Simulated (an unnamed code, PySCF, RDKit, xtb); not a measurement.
**C4H7BO3: ranking a sample of isomers**

A sample of isomers of C4H7BO3 is drawn. Aim: find which of them has the lowest free energy at 298.15 K, then its properties. The sample is small against all isomers, and the most stable one of this formula need not be in it.

Plan: many cheap relaxations first (GFN2-xTB), then density-functional screening, relaxation at B3LYP/def2-SVP, vibrations (at GFN2-xTB) and a final energy. The numbers are computed, not measured.

## Step 1: Candidates

Isomers were taken from a list of plausible structures; this is a sample, not all of them. That gives 12 candidates.

| label | SMILES | spin |
| --- | --- | --- |
| c278 | C=C[C@@H]1COB(O)O1 | singlet |
| c296 | COC1=CO[BH2-][O+]=C1 | singlet |
| c317 | CC(=O)/C=C/B(O)O | singlet |
| c477 | O=CC[C@@H]1COBO1 | singlet |
| c646 | C#C[C@H](CO)B(O)O | singlet |
| c661 | OB(O)C1=COCC1 | singlet |
| c735 | CO[B@@H-]1OC=CC=[O+]1 | singlet |
| c741 | COC1=[O+][BH2-]OC=C1 | singlet |
| c748 | O=CC1COBOC1 | singlet |
| c749 | C=CC(=O)CB(O)O | singlet |
| c826 | COB1OC=CCO1 | singlet |
| c882 | C/C=C(\C=O)B(O)O | singlet |

Candidates are built by distance geometry, with a force field where one applies, in up to four conformers (letters a to d).

## Step 2: Cheap relaxation of all starts

All 32 starts are relaxed the same way. One of them, c477a (taken from a list of plausible isomers, embedded by distance geometry and UFF), in full:

The input, start.xyz:

```xyz
15
c477a
C      0.051143     2.056998    -1.373476
C      0.959340     0.910249    -0.972415
C      0.565386     0.312029     0.383049
C      1.432773    -0.870764     0.725596
B     -0.553280    -1.438046     1.073197
O      0.047423     3.096427    -0.665526
O      0.758920    -1.998352     0.933702
O     -0.754176    -0.200073     0.325644
H     -0.612256     2.013510    -2.210329
H      1.960532     1.306225    -0.926747
H      0.818331     0.152606    -1.786980
H      0.617495     1.072815     1.158672
H      2.269805    -1.064680    -0.082992
H      2.081679    -0.659873     1.694873
H     -1.022122    -1.452478     2.170879
```

The run is started by

```sh
$ xtb start.xyz --gfn 2 --opt
```

Output, shortened:

```text
* xtb version 6.7.1
[...]
          :  # basis functions                  39          :
[...]
          :  # electrons                        44          :
[...]
          :  Hamiltonian                  GFN2-xTB          :
[...]
          :  net charge                          0          :
          :  unpaired electrons                  0          :
[...]
   *** convergence criteria satisfied after 12 iterations ***
[...]
   *** GEOMETRY OPTIMIZATION CONVERGED AFTER 57 ITERATIONS ***
[...]
   *** convergence criteria satisfied after 3 iterations ***
[...]
         ::                     SUMMARY                     ::
         :::::::::::::::::::::::::::::::::::::::::::::::::::::
         :: total energy             -25.633175864159 Eh    ::
         :: gradient norm              0.000742217102 Eh/a0 ::
         :: HOMO-LUMO gap              3.778801274167 eV    ::
         ::.................................................::
         :: SCC energy               -25.864044713762 Eh    ::
         :: -> isotropic ES            0.082114758371 Eh    ::
         :: -> anisotropic ES          0.003647284743 Eh    ::
         :: -> anisotropic XC          0.002337149805 Eh    ::
         :: -> dispersion             -0.009280162723 Eh    ::
         :: repulsion energy           0.230868849603 Eh    ::
         :: add. restraining           0.000000000000 Eh    ::
         :: total charge               0.000000000000 e     ::
         :::::::::::::::::::::::::::::::::::::::::::::::::::::
[...]
        22        2.0000           -0.4132997             -11.2465 (HOMO)
        23                         -0.2744313              -7.4677 (LUMO)
[...]
          | TOTAL ENERGY              -25.633175864159 Eh   |
          | GRADIENT NORM               0.000742217102 Eh/α |
          | HOMO-LUMO GAP               3.778801274167 eV   |
           -------------------------------------------------
[...]
```

## Step 3: Distinct minima at GFN2-xTB

32 of the 32 relaxations converged; 3 ended on a minimum already found. 29 distinct structures remain, the lowest 22 here:

| label | start | SMILES after | spin | energy (kcal/mol) |
| --- | --- | --- | --- | --- |
| c826a | drawn | COB1OC=CCO1 | singlet | 0.0 |
| c826b | drawn | COB1OC=CCO1 | singlet | 0.5 |
| c278a | drawn | C=C[C@@H]1COB(O)O1 | singlet | 2.4 |
| c278d | drawn | C=C[C@@H]1COB(O)O1 | singlet | 2.5 |
| c278b | drawn | C=C[C@@H]1COB(O)O1 | singlet | 2.5 |
| c278c | drawn | C=C[C@@H]1COB(O)O1 | singlet | 3.0 |
| c748a | drawn | O=CC1COBOC1 | singlet | 17.7 |
| c748d | drawn | O=CC1COBOC1 | singlet | 18.0 |
| c748b | drawn | O=CC1COBOC1 | singlet | 18.1 |
| c748c | drawn | O=CC1COBOC1 | singlet | 18.3 |
| c477a | drawn | O=CC[C@@H]1COBO1 | singlet | 18.4 |
| c477c | drawn | O=CC[C@@H]1COBO1 | singlet | 18.4 |
| c661a | drawn | OB(O)C1=COCC1 | singlet | 18.7 |
| c477d | drawn | O=CC[C@@H]1COBO1 | singlet | 18.8 |
| c741a | drawn | COC1=[O+][BH2-]OC=C1 | singlet | 29.4 |
| c735b | drawn | CO[B@@H-]1OC=CC=[O+]1 | singlet | 31.7 |
| c735a | drawn | CO[B@@H-]1OC=CC=[O+]1 | singlet | 31.9 |
| c749a | drawn | C=CC(=O)CB(O)O | singlet | 32.4 |
| c749c | drawn | C=CC(=O)CB(O)O | singlet | 33.2 |
| c882a | drawn | C/C=C(\C=O)B(O)O | singlet | 34.7 |
| c317a | drawn | CC(=O)/C=C/B(O)O | singlet | 36.2 |
| c317b | drawn | CC(=O)/C=C/B(O)O | singlet | 36.7 |

## Step 4: Second filter: single points

A choice of the minima (the low ones first, few conformers of a pattern, up to a cap) and the lowest that fell apart get a single point at r2SCAN-D4/def2-SVP on the tight-binding geometry, and one at HF/STO-3G for comparison. The lowest singlets are also tried as triplets at the same geometry (label ending in t). Within 30 kcal/mol but not screened, among others: c278b, c278c, c748b, c748c, c477d. The first, c826a:

The input, input.yaml:

```yaml
crystal:
  periodic: [false, false, false]
  atoms:
    - symbol: C
      position_ang: [2.115905, -1.322950, -1.730752]
    - symbol: C
      position_ang: [0.489076, 2.054040, 1.203930]
    - symbol: C
      position_ang: [-0.649342, 1.422694, 1.450041]
    - symbol: C
      position_ang: [-0.953685, 0.098776, 0.812357]
    - symbol: B
      position_ang: [1.225399, 0.355844, -0.231883]
    - symbol: O
      position_ang: [2.208239, -0.097449, -1.033281]
    - symbol: O
      position_ang: [1.458905, 1.575718, 0.378585]
    - symbol: O
      position_ang: [0.082205, -0.363423, -0.039630]
    - symbol: H
      position_ang: [1.812575, -1.128705, -2.762507]
    - symbol: H
      position_ang: [3.106424, -1.779959, -1.723757]
    - symbol: H
      position_ang: [1.390866, -1.990693, -1.263538]
    - symbol: H
      position_ang: [0.753448, 3.008741, 1.636872]
    - symbol: H
      position_ang: [-1.393920, 1.832483, 2.109907]
    - symbol: H
      position_ang: [-1.115867, -0.670004, 1.582886]
    - symbol: H
      position_ang: [-1.870682, 0.168277, 0.208108]
basis:
  gaussian:
    orbitals: def2-SVP
total_charge: 0
hamiltonian:
  xc: r2scan
  dispersion: d4
scf:
  lower_state_search: "off"
```

The run is started by

```sh
$ dft run input.yaml --threads 4 --pin off --max-ram 7830MiB --events-out events.jsonl --progress --plain --runs-dir runs
```

Output, shortened:

```text
Warning: RAYON_NUM_THREADS=4 ignored (pool sized by the plan → 4); use --threads N
Functional definition: r2SCAN
  name "r2SCAN"
[...]
1621 factors; their error is unknown
[...]
mean field -11068.07501983 eV, -406.7442547680 hartree, gradient 2.6e-6 eV, S^2 0.000000; 0 other end points of the search recorded, 0 dependent functions left out
reference -11068.07503176 eV, -406.7442552065 hartree; 30, 30 occupied and 117, 117 virtual orbitals, 1621 factors
Total energy: -11068.16413563 eV, -406.7475297132 hartree
Checks for a lower state left out: stability, starts, cluster_reference, orbital_swaps, neighbouring_geometries, increment
```

Run time: 0.62 s. Hardware: 4 threads of AMD EPYC 9R45 (Zen 5), shared host; peak memory 0.2 GiB.

Relative energies in kcal/mol, each column from its lowest structure that stays in one piece:

| label | SMILES | spin | GFN2-xTB | HF/STO-3G | r2SCAN-D4/def2-SVP |
| --- | --- | --- | --- | --- | --- |
| c278d | C=C[C@@H]1COB(O)O1 | singlet | 2.5 | 6.7 | 0.0 |
| c278a | C=C[C@@H]1COB(O)O1 | singlet | 2.4 | 6.6 | 0.8 |
| c826a | COB1OC=CCO1 | singlet | 0.0 | 0.0 | 4.0 |
| c826b | COB1OC=CCO1 | singlet | 0.5 | 0.5 | 4.7 |
| c661a | OB(O)C1=COCC1 | singlet | 18.7 | 31.0 | 16.0 |
| c477a | O=CC[C@@H]1COBO1 | singlet | 18.4 | 24.7 | 32.2 |
| c748d | O=CC1COBOC1 | singlet | 18.0 | 28.1 | 32.4 |
| c477c | O=CC[C@@H]1COBO1 | singlet | 18.4 | 25.3 | 32.6 |
| c748a | O=CC1COBOC1 | singlet | 17.7 | 28.9 | 32.9 |
| c741a | COC1=[O+][BH2-]OC=C1 | singlet | 29.4 | 62.8 | 50.8 |
| c826at | COB1OC=CCO1 | triplet | – | – | 97.5 |
| c278dt | C=C[C@@H]1COB(O)O1 | triplet | – | – | 99.5 |

Measured from c278d, GFN2-xTB misplaces c741a by 24 kcal/mol against r2SCAN-D4/def2-SVP, so minima dropped on its energies alone could hide the lowest isomer.

## Step 5: Refinement at B3LYP/def2-SVP

3 candidates are relaxed at B3LYP/def2-SVP (chosen among the lowest in one piece, one conformer a pattern). The first, c278d:

The input, input.yaml:

```yaml
crystal:
  periodic: [false, false, false]
  atoms:
    - {symbol: C, position_ang: [-0.128588, -1.745130, -1.044365]}
    - {symbol: C, position_ang: [0.789020, -1.575053, -0.112501]}
    - {symbol: C, position_ang: [0.889660, -0.359970, 0.767056]}
    - {symbol: C, position_ang: [0.593999, -0.708063, 2.259726]}
    - {symbol: B, position_ang: [-0.903872, 0.811648, 1.499604]}
    - {symbol: O, position_ang: [-0.546558, 0.045922, 2.595243]}
    - {symbol: O, position_ang: [-1.948621, 1.653482, 1.478056]}
    - {symbol: O, position_ang: [-0.068311, 0.625822, 0.435618]}
    - {symbol: H, position_ang: [-0.172064, -2.636493, -1.645713]}
    - {symbol: H, position_ang: [-0.863029, -0.981930, -1.237248]}
    - {symbol: H, position_ang: [1.540727, -2.325043, 0.094998]}
    - {symbol: H, position_ang: [1.887899, 0.086227, 0.659291]}
    - {symbol: H, position_ang: [1.417348, -0.424967, 2.922822]}
    - {symbol: H, position_ang: [0.369588, -1.771713, 2.389188]}
    - {symbol: H, position_ang: [-2.432744, 1.689892, 2.302001]}
basis:
  gaussian:
    orbitals: def2-SVP
scf:
  lower_state_search: off
hamiltonian:
  xc: {name: B3LYP}
relax:
  f_tol: 0.006
```

The run is started by

```sh
$ dft run input.yaml --threads 4 --pin off --max-ram 7830MiB --events-out events.jsonl --progress --plain --runs-dir runs
```

Output:

```text
Warning: RAYON_NUM_THREADS=4 ignored (pool sized by the plan → 4); use --threads N
The last accepted step is kept in runs//last_step.txt (removed where the run ends without a failure and the disk answers)
Functional definition: B3LYP
  name "B3LYP"
  parameter a0 = 0.2
  parameter ax = 0.72
  parameter ac = 0.81
  exchange = (1 - a0 - ax)*slater_x + ax*b88_x + a0*exact_x
  correlation = (1 - ac)*vwn_rpa_c + ac*lyp_c
these checks for a lower state are left out or cut short: stability, starts, cluster_reference, orbital_swaps, neighbouring_geometries, increment
1641 factors; integrals over basis functions are off by at most 3.3e-4 eV
mean field evaluation 1: about -11063.3903 eV, gradient 7.4e1 eV
mean field evaluation 2: about -11057.4321 eV, gradient 9.5e1 eV
mean field evaluation 4: about -11074.3908 eV, gradient 3.3e0 eV
mean field evaluation 8: about -11074.4823 eV, gradient 7.9e-2 eV
mean field evaluation 16: about -11074.4823 eV, gradient 1.8e-5 eV
mean field -11074.48227920 eV, -406.9797172069 hartree, gradient 4.5e-6 eV, S^2 0.000000; 0 other end points of the search recorded, 0 dependent functions left out
the calculation of the forces begins
reference -11074.48253300 eV, -406.9797265339 hartree; 30, 30 occupied and 117, 117 virtual orbitals, 1641 factors
relax step   1: F+E_penalty+E_count = -11074.48227920 eV  Δ(F+E_penalty+E_count) = +0.000e0 eV  max|allowed force component| = 5.635e-1 eV/Å  Δτ_max = 0.0000 Å  (16 SCF iters, accepted)
these checks for a lower state are left out or cut short: stability, starts, cluster_reference, orbital_swaps, neighbouring_geometries, increment
1641 factors; integrals over basis functions are off by at most 3.4e-4 eV
mean field -11074.52370330 eV, -406.9812395145 hartree, gradient 1.0e-6 eV, S^2 0.000000; 0 other end points of the search recorded, 0 dependent functions left out
the calculation of the forces begins
reference -11074.52395856 eV, -406.9812488953 hartree; 30, 30 occupied and 117, 117 virtual orbitals, 1641 factors
relax step   2: F+E_penalty+E_count = -11074.52370330 eV  Δ(F+E_penalty+E_count) = -4.142e-2 eV  max|allowed force component| = 2.782e-1 eV/Å  Δτ_max = 0.0546 Å  (21 SCF iters, accepted)
these checks for a lower state are left out or cut short: stability, starts, cluster_reference, orbital_swaps, neighbouring_geometries, increment
1641 factors; integrals over basis functions are off by at most 3.4e-4 eV
mean field evaluation 32: about -11074.5266 eV, gradient 8.8e-7 eV
mean field -11074.52657861 eV, -406.9813451802 hartree, gradient 1.1e-6 eV, S^2 0.000000; 0 other end points of the search recorded, 0 dependent functions left out
the calculation of the forces begins
reference -11074.52683481 eV, -406.9813545954 hartree; 30, 30 occupied and 117, 117 virtual orbitals, 1641 factors
relax step   3: F+E_penalty+E_count = -11074.52657861 eV  Δ(F+E_penalty+E_count) = -2.875e-3 eV  max|allowed force component| = 1.665e-1 eV/Å  Δτ_max = 0.0827 Å  (21 SCF iters, accepted)
[... 5 lines left out ...]
relax step   4: F+E_penalty+E_count = -11074.52886908 eV  Δ(F+E_penalty+E_count) = -2.290e-3 eV  max|allowed force component| = 1.335e-1 eV/Å  Δτ_max = 0.1038 Å  (20 SCF iters, accepted)
[... 5 lines left out ...]
relax step   5: F+E_penalty+E_count = -11074.53170930 eV  Δ(F+E_penalty+E_count) = -2.840e-3 eV  max|allowed force component| = 3.604e-2 eV/Å  Δτ_max = 0.0231 Å  (21 SCF iters, accepted)
[... 5 lines left out ...]
relax step   6: F+E_penalty+E_count = -11074.53184755 eV  Δ(F+E_penalty+E_count) = -1.382e-4 eV  max|allowed force component| = 1.640e-2 eV/Å  Δτ_max = 0.0099 Å  (14 SCF iters, accepted)
[... 5 lines left out ...]
relax step   7: F+E_penalty+E_count = -11074.53193676 eV  Δ(F+E_penalty+E_count) = -8.922e-5 eV  max|allowed force component| = 9.767e-3 eV/Å  Δτ_max = 0.0067 Å  (13 SCF iters, accepted)
[... 6 lines left out ...]
relax step   8: F+E_penalty+E_count = -11074.53194653 eV  Δ(F+E_penalty+E_count) = -9.762e-6 eV  max|allowed force component| = 1.016e-2 eV/Å  Δτ_max = 0.0033 Å  (13 SCF iters, accepted)
these checks for a lower state are left out or cut short: stability, starts, cluster_reference, orbital_swaps, neighbouring_geometries, increment
1641 factors; integrals over basis functions are off by at most 3.4e-4 eV
mean field -11074.53196078 eV, -406.9815429714 hartree, gradient 1.3e-6 eV, S^2 0.000000; 0 other end points of the search recorded, 0 dependent functions left out
the calculation of the forces begins
reference -11074.53221712 eV, -406.9815523917 hartree; 30, 30 occupied and 117, 117 virtual orbitals, 1641 factors
relax step   9: F+E_penalty+E_count = -11074.53196078 eV  Δ(F+E_penalty+E_count) = -1.426e-5 eV  max|allowed force component| = 4.210e-3 eV/Å  Δτ_max = 0.0025 Å  (13 SCF iters, accepted)
Total energy: -11074.53221712 eV, -406.9815523917 hartree
Atom 0 at    -0.115760    -1.744960    -1.103451 Å, force    -0.001819     0.002229    -0.001104 eV/Å
Atom 1 at     0.763374    -1.591189    -0.111799 Å, force     0.001078     0.002850     0.002236 eV/Å
Atom 2 at     0.868791    -0.377481     0.772673 Å, force     0.002442    -0.002247    -0.002140 eV/Å
Atom 3 at     0.604577    -0.687357     2.288265 Å, force     0.000417    -0.002178     0.000436 eV/Å
Atom 4 at    -0.913251     0.811249     1.524715 Å, force     0.001834    -0.000620    -0.000113 eV/Å
Atom 5 at    -0.556384     0.062539     2.622599 Å, force    -0.002468     0.001522    -0.000281 eV/Å
Atom 6 at    -1.961801     1.666336     1.493124 Å, force    -0.000203     0.001656    -0.004210 eV/Å
Atom 7 at    -0.094965     0.616493     0.441074 Å, force    -0.000591     0.000970     0.001325 eV/Å
Atom 8 at    -0.136738    -2.656985    -1.705489 Å, force     0.000880    -0.002109    -0.000651 eV/Å
Atom 9 at    -0.833798    -0.956635    -1.343184 Å, force    -0.000607    -0.000377     0.000172 eV/Å
Atom 10 at     1.491172    -2.382210     0.110729 Å, force    -0.000158    -0.001626     0.000218 eV/Å
Atom 11 at     1.876886     0.060088     0.648204 Å, force    -0.000958     0.000115     0.000212 eV/Å
Atom 12 at     1.446891    -0.371431     2.926504 Å, force    -0.000705    -0.001184    -0.000471 eV/Å
Atom 13 at     0.419250    -1.759369     2.465851 Å, force     0.001546     0.002292     0.000462 eV/Å
Atom 14 at    -2.433789     1.695544     2.333960 Å, force    -0.000687    -0.001294     0.003906 eV/Å
Dipole moment:     0.203621    -0.280083     0.297040 e Å
Checks for a lower state left out: stability, starts, cluster_reference, orbital_swaps, neighbouring_geometries, increment
```

It took 8.4 s on 4 threads of AMD EPYC 9R45 (Zen 5), shared host; peak memory 0.4 GiB.

Energy change by step (eV): 0.0000, -0.0414, -0.0443, -0.0466, -0.0494, -0.0496, -0.0497, -0.0497, -0.0497.

After the run. Bond lengths: C1–C2 1.334 Å, C2–C3 1.505 Å, C3–C4 1.569 Å, C4–O6 1.422 Å, B5–O6 1.376 Å, B5–O7 1.353 Å, C3–O8 1.424 Å, B5–O8 1.372 Å, C1–H9 1.093 Å, C1–H10 1.093 Å, C2–H11 1.098 Å, C3–H12 1.106 Å, C4–H13 1.103 Å, C4–H14 1.102 Å, O7–H15 0.965 Å. Some angles: C1–C2–C3 125.2°, C2–C3–C4 113.4°, C2–C3–O8 112.2°, C4–C3–O8 104.4°, C3–C4–O6 105.1°, C4–O6–B5 108.1°, O6–B5–O7 124.3°, O6–B5–O8 113.5°, O7–B5–O8 122.2°, C3–O8–B5 108.6°.

[end of part 1 of 3]
